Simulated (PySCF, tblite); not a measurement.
# C₄H₇BClO₂ radical: geometry, infrared bands and EPR parameters

What infrared bands and EPR parameters should C₄H₇BClO₂ radical (`C=C[C@@H](C)OB([O])Cl`) show?

The runs use tblite 0.8.0 and PySCF 2.14.0, with density-fitted response routines of our own; the level of theory stands in each step. All values are computed, except where a source is named. Atoms count from 0, in the outputs and in this text.

## 1. The molecule as given

15 atoms, charge 0, multiplicity 2; geometry from: force field or distance geometry start.

Bonds of the start (Å): C0–C1 1.33, C1–C2 1.52, C2–C3 1.51, C2–O4 1.39, O4–B5 1.45, B5–O6 1.48, B5–Cl7 1.86, C0–H8 1.09, C0–H9 1.08, C1–H10 1.09, C2–H11 1.10, C3–H12 1.11, C3–H13 1.12, C3–H14 1.13.

## 2. Relaxing the molecule with GFN2-xTB

The job: settings as JSON, then the geometry in Å.

```
{"job": {"kind": "relax", "xc": "GFN2-xTB", "basis": "xTB"}, "charge": 0, "multiplicity": 2}
C     -1.638000     1.361300     0.539400
C     -0.794300     0.955100    -0.411300
C      0.196900    -0.154300    -0.085600
C     -0.650000    -1.405200    -0.029200
O      1.129800    -0.239100    -1.111300
B      2.434800    -0.051800    -0.498300
O      3.136400     1.245900    -0.655500
Cl     2.909800    -1.147800     0.922500
H     -2.355500     2.154000     0.338200
H     -1.596900     0.875000     1.502100
H     -0.802000     1.413500    -1.405300
H      0.672900     0.027100     0.890500
H     -1.386100    -1.341100    -0.855600
H     -0.046700    -2.344000    -0.111000
H     -1.215600    -1.340400     0.948600
```

Started as:

```bash
OMP_NUM_THREADS=1 python probes_run.py task.json out
```

The driver reads the jobs from task.json and runs them one after another.

Output:

```text
step      E/eV     max force
  0    -706.93201    6.289
  1    -707.94403    3.716
  2    -706.71974   22.788
  3    -708.14736    2.194
  4    -708.21160    1.442
  5    -708.27873    1.736
  6    -708.31269    1.678
  7    -708.41578    2.047
  8    -708.45581    0.972
  9    -708.50532    0.692
 10    -708.53283    1.085
 11    -708.57364    1.063
 12    -708.60652    0.463
 13    -708.62701    0.336
 14    -708.64837    0.775
 15    -708.66612    0.715
 16    -708.68355    0.362
 17    -708.69821    0.352
 18    -708.71472    0.530
 19    -708.72693    0.429
 20    -708.73686    0.254
 21    -708.74444    0.244
 22    -708.75137    0.391
 23    -708.75677    0.288
 24    -708.76136    0.196
 25    -708.76528    0.184
 26    -708.76820    0.197
 27    -708.77077    0.131
 28    -708.77290    0.146
 29    -708.77511    0.165
 30    -708.77770    0.189
 31    -708.78110    0.203
 32    -708.78562    0.214
 33    -708.79116    0.214
 34    -708.79650    0.190
 35    -708.80018    0.163
 36    -708.80226    0.120
 37    -708.80389    0.102
 38    -708.80534    0.133
 39    -708.80698    0.136
 40    -708.80876    0.164
 41    -708.81074    0.111
 42    -708.81287    0.150
 43    -708.81537    0.164
 44    -708.81769    0.129
 45    -708.81963    0.192
 46    -708.82071    0.107
 47    -708.82224    0.113
 48    -708.82462    0.127
 49    -708.82676    0.259
 50    -708.82831    0.098
 51    -708.82951    0.135
 52    -708.83145    0.188
 53    -708.83447    0.224
 54    -708.83886    0.291
 55    -708.84215    0.200
 56    -708.84149    0.553
 57    -708.84752    0.223
 58    -708.85059    0.202
 59    -708.86410    0.313
 60    -708.86977    0.234
 61    -708.87424    0.145
 62    -708.87666    0.152
 63    -708.87824    0.101
 64    -708.87958    0.095
 65    -708.88127    0.118
 66    -708.88254    0.102
 67    -708.88406    0.081
 68    -708.88544    0.074
 69    -708.88647    0.074
 70    -708.88734    0.058
 71    -708.88806    0.069
 72    -708.88868    0.059
 73    -708.88941    0.079
 74    -708.89034    0.115
 75    -708.89134    0.095
 76    -708.89213    0.064
 77    -708.89254    0.044
 78    -708.89274    0.039
 79    -708.89289    0.030
 80    -708.89302    0.032
 81    -708.89312    0.028
 82    -708.89319    0.024
 83    -708.89325    0.027
 84    -708.89334    0.030
 85    -708.89344    0.033
 86    -708.89353    0.023
 87    -708.89359    0.026
 88    -708.89368    0.028
 89    -708.89382    0.043
 90    -708.89405    0.062
 91    -708.89433    0.056
 92    -708.89451    0.046
 93    -708.89459    0.036
 94    -708.89464    0.026
 95    -708.89468    0.027
 96    -708.89474    0.021
 97    -708.89480    0.022
 98    -708.89485    0.018
 99    -708.89489    0.017
100    -708.89491    0.013
101    -708.89493    0.012
102    -708.89495    0.014
103    -708.89497    0.016
104    -708.89500    0.021
105    -708.89504    0.021
106    -708.89508    0.021
107    -708.89512    0.015
108    -708.89515    0.008
```

Relaxation path: (not every step is listed) (the energy doesn't fall at every step)

| step | energy from step 0 (eV) | largest force (eV/Å) |
| --- | --- | --- |
| 0 | 0.0000 | 6.2890 |
| 1 | -1.0120 | 3.7157 |
| 2 | 0.2123 | 22.7882 |
| 3 | -1.2154 | 2.1945 |
| 4 | -1.2796 | 1.4418 |
| 5 | -1.3467 | 1.7357 |
| 6 | -1.3807 | 1.6783 |
| 7 | -1.4838 | 2.0475 |
| 8 | -1.5238 | 0.9717 |
| 17 | -1.7662 | 0.3520 |
| 26 | -1.8362 | 0.1969 |
| 35 | -1.8682 | 0.1631 |
| 44 | -1.8857 | 0.1291 |
| 53 | -1.9025 | 0.2244 |
| 62 | -1.9447 | 0.1519 |
| 71 | -1.9561 | 0.0695 |
| 80 | -1.9610 | 0.0318 |
| 89 | -1.9618 | 0.0429 |
| 98 | -1.9628 | 0.0175 |
| 103 | -1.9630 | 0.0164 |
| 104 | -1.9630 | 0.0214 |
| 105 | -1.9630 | 0.0213 |
| 106 | -1.9631 | 0.0214 |
| 107 | -1.9631 | 0.0151 |
| 108 | -1.9631 | 0.0083 |

Close pairs (by a distance rule), those that changed most:

| bond | before (Å) | after (Å) | change (Å) |
| --- | --- | --- | --- |
| B5–O6 | 1.484 | 1.243 | -0.241 |
| B5–Cl7 | 1.856 | 2.015 | +0.158 |
| O4–B5 | 1.454 | 1.312 | -0.142 |
| C3–H14 | 1.131 | 1.086 | -0.045 |
| C3–H13 | 1.119 | 1.087 | -0.032 |
| C2–O4 | 1.389 | 1.418 | +0.029 |
| C3–H12 | 1.109 | 1.087 | -0.022 |
| C1–C2 | 1.523 | 1.502 | -0.021 |

The end geometry stands in the next job.

## 3. Harmonic vibrations with GFN2-xTB

The job: settings as JSON, then the geometry in Å.

```
{"job": {"kind": "ir", "xc": "GFN2-xTB", "basis": "xTB"}, "charge": 0, "multiplicity": 2}
C     -1.725012     1.547900     0.725135
C     -1.004929     0.982016    -0.226502
C      0.038609    -0.069973     0.021334
C     -0.520965    -1.471564    -0.239113
O      1.130250     0.174221    -0.850085
B      2.416572    -0.002009    -0.659825
O      3.552598     0.043815    -1.161447
Cl     2.897552    -0.571325     1.211946
H     -2.491848     2.268752     0.500466
H     -1.584501     1.306938     1.766259
H     -1.138633     1.241182    -1.267099
H      0.388626    -0.017211     1.064061
H     -0.847270    -1.552764    -1.272826
H      0.249156    -2.216226    -0.053981
H     -1.364619    -1.655764     0.419763
```

Output:

```text
mode    cm-1     km/mol
  1      15.3      0.18
  2      43.5      2.66
  3      78.1      0.95
  4      99.7      2.67
  5     169.8     12.15
  6     196.2      1.21
  7     218.2     15.25
  8     276.2     10.47
  9     315.1     21.65
 10     366.4      2.59
 11     424.4     20.47
 12     445.6     65.88
 13     476.9     29.26
 14     650.1     10.46
 15     820.1     31.86
 16     895.8     11.78
 17     899.5     19.58
 18     976.1     11.00
 19     998.1     36.40
 20    1037.4     15.08
 21    1090.9     14.25
 22    1119.2      5.47
 23    1160.8      9.16
 24    1240.0      6.19
 25    1263.3      0.66
 26    1289.1      3.17
 27    1386.1     11.57
 28    1404.2      9.42
 29    1468.9      2.46
 30    1479.7      6.81
 31    1675.3     93.07
 32    1716.8     56.96
 33    2842.7     39.48
 34    3043.7     11.87
 35    3048.4      8.23
 36    3054.8     10.82
 37    3080.4      8.13
 38    3102.5     14.00
 39    3134.1     20.91
```

The strongest bands and the atoms that carry them (share of the mass-weighted mode):

| cm⁻¹ | km/mol | atoms |
| --- | --- | --- |
| 315 | 21.6 | B5 22 %, O6 15 %, C1 14 %, C2 13 % |
| 446 | 65.9 | B5 66 %, O4 11 %, O6 10 % |
| 477 | 29.3 | O4 22 %, C2 14 %, B5 13 %, C0 10 % |
| 820 | 31.9 | C2 22 %, O4 20 %, H14 12 % |
| 998 | 36.4 | H9 43 %, H10 41 % |
| 1675 | 93.1 | C1 48 %, C0 42 % |
| 1717 | 57.0 | B5 67 %, O6 27 % |
| 2843 | 39.5 | H11 93 % |

## 4. EPR parameters: B3LYP/pcH-1

Settings changed since step 3:

```diff
@@ -1,2 +1,2 @@
-{"job": {"kind": "ir", "xc": "GFN2-xTB", "basis": "xTB"}, "charge": 0, "multiplicity": 2}
+{"job": {"kind": "epr", "basis": "pcH-1"}, "charge": 0, "multiplicity": 2}
 C     -1.725012     1.547900     0.725135
```

Method: UKS B3LYP, pcH-1 on B C Cl H O, non-relativistic, mean-field spin-orbit, GIAO.

Output:

```text
UKS, coarse grid
  cycle   1  E = -791.77767294  |g| = 8.50e-01
  cycle   2  E = -779.47268795  |g| = 2.81e+00
  cycle   3  E = -791.80214236  |g| = 7.05e-01
  cycle   4  E = -792.13787989  |g| = 3.31e-01
  cycle   5  E = -792.12786626  |g| = 3.73e-01
  cycle   6  E = -792.18535657  |g| = 1.50e-01
  cycle   7  E = -792.19011007  |g| = 1.28e-01
  cycle   8  E = -792.19645608  |g| = 5.79e-02
  cycle   9  E = -792.19834723  |g| = 1.73e-02
  cycle  10  E = -792.19852088  |g| = 6.48e-03
  cycle  11  E = -792.19854565  |g| = 4.37e-03
  cycle  12  E = -792.19855674  |g| = 2.86e-03
  cycle  13  E = -792.19856008  |g| = 1.03e-03
  cycle  14  E = -792.19856107  |g| = 4.08e-04
UKS, final grid
  cycle   1  E = -792.19858757  |g| = 8.48e-04
  cycle   2  E = -792.19858614  |g| = 2.02e-03
  cycle   3  E = -792.19858786  |g| = 1.91e-04
  cycle   4  E = -792.19858787  |g| = 2.81e-05
  cycle   5  E = -792.19858787  |g| = 9.45e-06
E = -792.19858787 Eh   <S^2> = 0.7575 (exact 0.7500)
g shifts (ppm)      1          2          3
  rmc          -333       -333       -333
  gc             18         32         41
  oz_so        3944      22036      26865
  total        3635      21735      26580
hyperfine (MHz)  atom isotope    a_iso     a_fc   dipolar eigenvalues
    0   13C       0.26       0.26     -0.48     -0.19      0.66
    1   13C       0.93       0.92     -0.61     -0.24      0.85
    2   13C       0.95       0.92     -1.15     -0.75      1.90
    3   13C      -0.03      -0.03     -0.26     -0.21      0.47
    4   17O      -5.05      -5.16     -5.58      2.42      3.16
    5   11B     -39.27     -39.29     -8.08     -6.20     14.28
    6   17O     -40.49     -41.09   -199.46     95.85    103.61
    7  35Cl      21.86      13.96    -77.04    -75.38    152.42
    8    1H       0.03       0.03     -0.41     -0.33      0.73
    9    1H      -0.20      -0.21     -0.51     -0.19      0.70
   10    1H       0.03       0.03     -0.74     -0.40      1.14
   11    1H       1.41       1.38     -2.75     -0.50      3.25
   12    1H      -0.08      -0.09     -0.75     -0.54      1.29
   13    1H      -0.04      -0.06     -1.33     -0.81      2.15
   14    1H       0.15       0.14     -0.61     -0.49      1.10
```

Run time: 80 s. Hardware: 1 thread of Arm Neoverse V2, shared host; peak memory 0.96 GiB.

Principal g values 2.00595, 2.02405, 2.02890; g(iso) = 2.01964, against 2.00232 for a free electron.

Hyperfine couplings; where a row names several nuclei, a(iso) is their mean (it holds for fast rotation or exchange) and the dipolar term the largest among them:

| nuclei | isotope | a(iso) (MHz) | a(iso) (G, at g = 2.0023) | largest dipolar term (MHz) |
| --- | --- | --- | --- | --- |
| O6 | 17O | -40.5 | -14.4 | -199.5 |
| B5 | 11B | -39.3 | -14.0 | 14.3 |
| Cl7 | 35Cl | 21.9 | 7.8 | 152.4 |
| O4 | 17O | -5.0 | -1.8 | -5.6 |
| H11 | 1H | 1.4 | 0.5 | 3.2 |
| C2 | 13C | 1.0 | 0.3 | 1.9 |
| C1 | 13C | 0.9 | 0.3 | 0.9 |
| C0 | 13C | 0.3 | 0.1 | 0.7 |
| H9 | 1H | -0.2 | -0.1 | 0.7 |
| H10 | 1H | 0.0 | 0.0 | 1.1 |
| C3 | 13C | 0.0 | 0.0 | 0.5 |
| H8 | 1H | 0.0 | 0.0 | 0.7 |
| H12, H13, H14 | 1H | 0.0 | 0.0 | 2.1 |

Mulliken spin populations:

C0 0.00; C1 0.00; C2 0.00; C3 0.00; O4 0.01; B5 -0.07; O6 0.65; Cl7 0.40; H8 0.00; H9 0.00; H10 0.00; H11 0.00; H12 0.00; H13 0.00; H14 0.00

In first order the couplings over 0.8 MHz of 11B, 35Cl, 1H give 32 distinct lines over 65.9 G, if the averaged nuclei exchange fast; the same motion can average rows kept apart here too.

The fields below are evaluated on a grid from the run's orbitals.

ELF in a plane through or near 4 of the atoms.

Ten even steps from ' ' (0.00) to '@' (1.00):
```
                                                        
                                                        
                                                        
                                                        
                                ::--::..                
        ..::::....            ::++**++----++==..        
        ::--::::--::..        ::++##**++##@@@@++        
        ::::::--==--::..    ..::++##++--%%@@@@##..      
          ....====----::--++++++==##::++##@@%%==        
            ..----::::::==::--##==**##++++++--..        
              ......  ..==--..++==++##**++::..          
                      ..++%%##--  ..==**==..            
                  ..**##**--++**--      ..              
                  %%@@@@@@::++@@@@++                    
                --@@@@@@@@++%%@@@@%%..                  
                ..##@@@@++::++%%@@##..                  
                  ..==--..  ..--==::                    
                                                        
                                                        
                                                        
```
The map spans 12.0 Å across and 9.2 Å up, centred on the molecule. Atoms in the plane (x, y in Å): C0 (2.3, 0.8), C2 (-0.1, 0.0), C3 (-0.1, -1.6), H13 (-1.1, -1.9).

log10 of the density (e/Å³) in the same plane.

Values, 10 rows by 14 columns:
```
-4.0 -4.0 -4.0 -4.0 -4.0 -4.0 -4.0 -4.0 -4.0 -4.0 -4.0 -4.0 -4.0 -4.0
-4.0 -4.0 -4.0 -3.5 -3.6 -3.9 -4.0 -4.0 -3.8 -3.5 -3.6 -4.0 -4.0 -4.0
-4.0 -3.8 -2.4 -1.9 -2.1 -2.6 -3.2 -2.9 -2.3 -2.0 -2.1 -2.7 -3.8 -4.0
-4.0 -2.7 -1.3 -0.7 -0.7 -1.1 -1.6 -1.7 -1.1 -0.5 -0.5 -1.3 -2.7 -4.0
-4.0 -2.8 -1.5 -0.7 -0.3 -0.4 -0.4 -0.2 -0.2  0.4  0.1 -1.1 -2.6 -4.0
-4.0 -3.6 -2.3 -1.5 -1.1 -1.0 -0.1  0.4 -0.5 -0.5 -0.9 -1.9 -3.1 -4.0
-4.0 -4.0 -3.6 -2.8 -2.1 -0.9  0.0  0.1 -0.8 -1.7 -2.1 -3.1 -4.0 -4.0
-4.0 -4.0 -4.0 -3.7 -2.1 -0.5  0.1  0.1 -0.5 -1.9 -3.3 -4.0 -4.0 -4.0
-4.0 -4.0 -4.0 -4.0 -2.9 -1.9 -1.6 -1.6 -1.8 -2.8 -4.0 -4.0 -4.0 -4.0
-4.0 -4.0 -4.0 -4.0 -4.0 -3.6 -3.3 -3.2 -3.5 -4.0 -4.0 -4.0 -4.0 -4.0
```
The map spans 12.0 Å across and 9.2 Å up, centred on the molecule. Atoms in the plane (x, y in Å): C0 (2.3, 0.8), C2 (-0.1, 0.0), C3 (-0.1, -1.6), H13 (-1.1, -1.9).

On the surface of density 0.002 e/bohr³ the electrostatic potential runs from -1.21 V near O6 to 1.13 V near B5.

The spin density lies nearest to O6 57 %; Cl7 36 %.

## 5. Results

```
                                                                  quantity                 value
                                 strongest single infrared mode (GFN2-xTB)  1675 cm⁻¹, 93 km/mol
                                              zero-point energy (GFN2-xTB)         67.2 kcal/mol
                                                            g(iso) (B3LYP)               2.01964
                                                                      ⟨S²⟩    0.758 (exact 0.75)
                                        largest a(iso) (averaged by class)  17O on O6, -40.5 MHz
potential on the surface of density 0.002 e/bohr³, 1st and 99th percentile    -1.21 V and 1.13 V
```

Over 108 steps the energy fell by 1.963 eV; of the close pairs, B5–O6 changed most, 1.484 to 1.243 Å. No mode is imaginary among the 39: a minimum at this level. The strongest single mode, at 1675 cm⁻¹, moves mainly C1 and C0. GFN2-xTB is a fitted tight-binding method: band positions and strengths are rough. Its intensities can rank the bands wrongly. The largest share of the spin, 0.65 e, sits on O6. The isotropic g lies 17.3 ppt above the free-electron value. These values are for one conformer; the search (at its own cheap level) found 2 more, at 0.04, 1.94 kcal/mol (those within 0.05 may be mirror or relabelled copies), and measured spectra average over such forms.
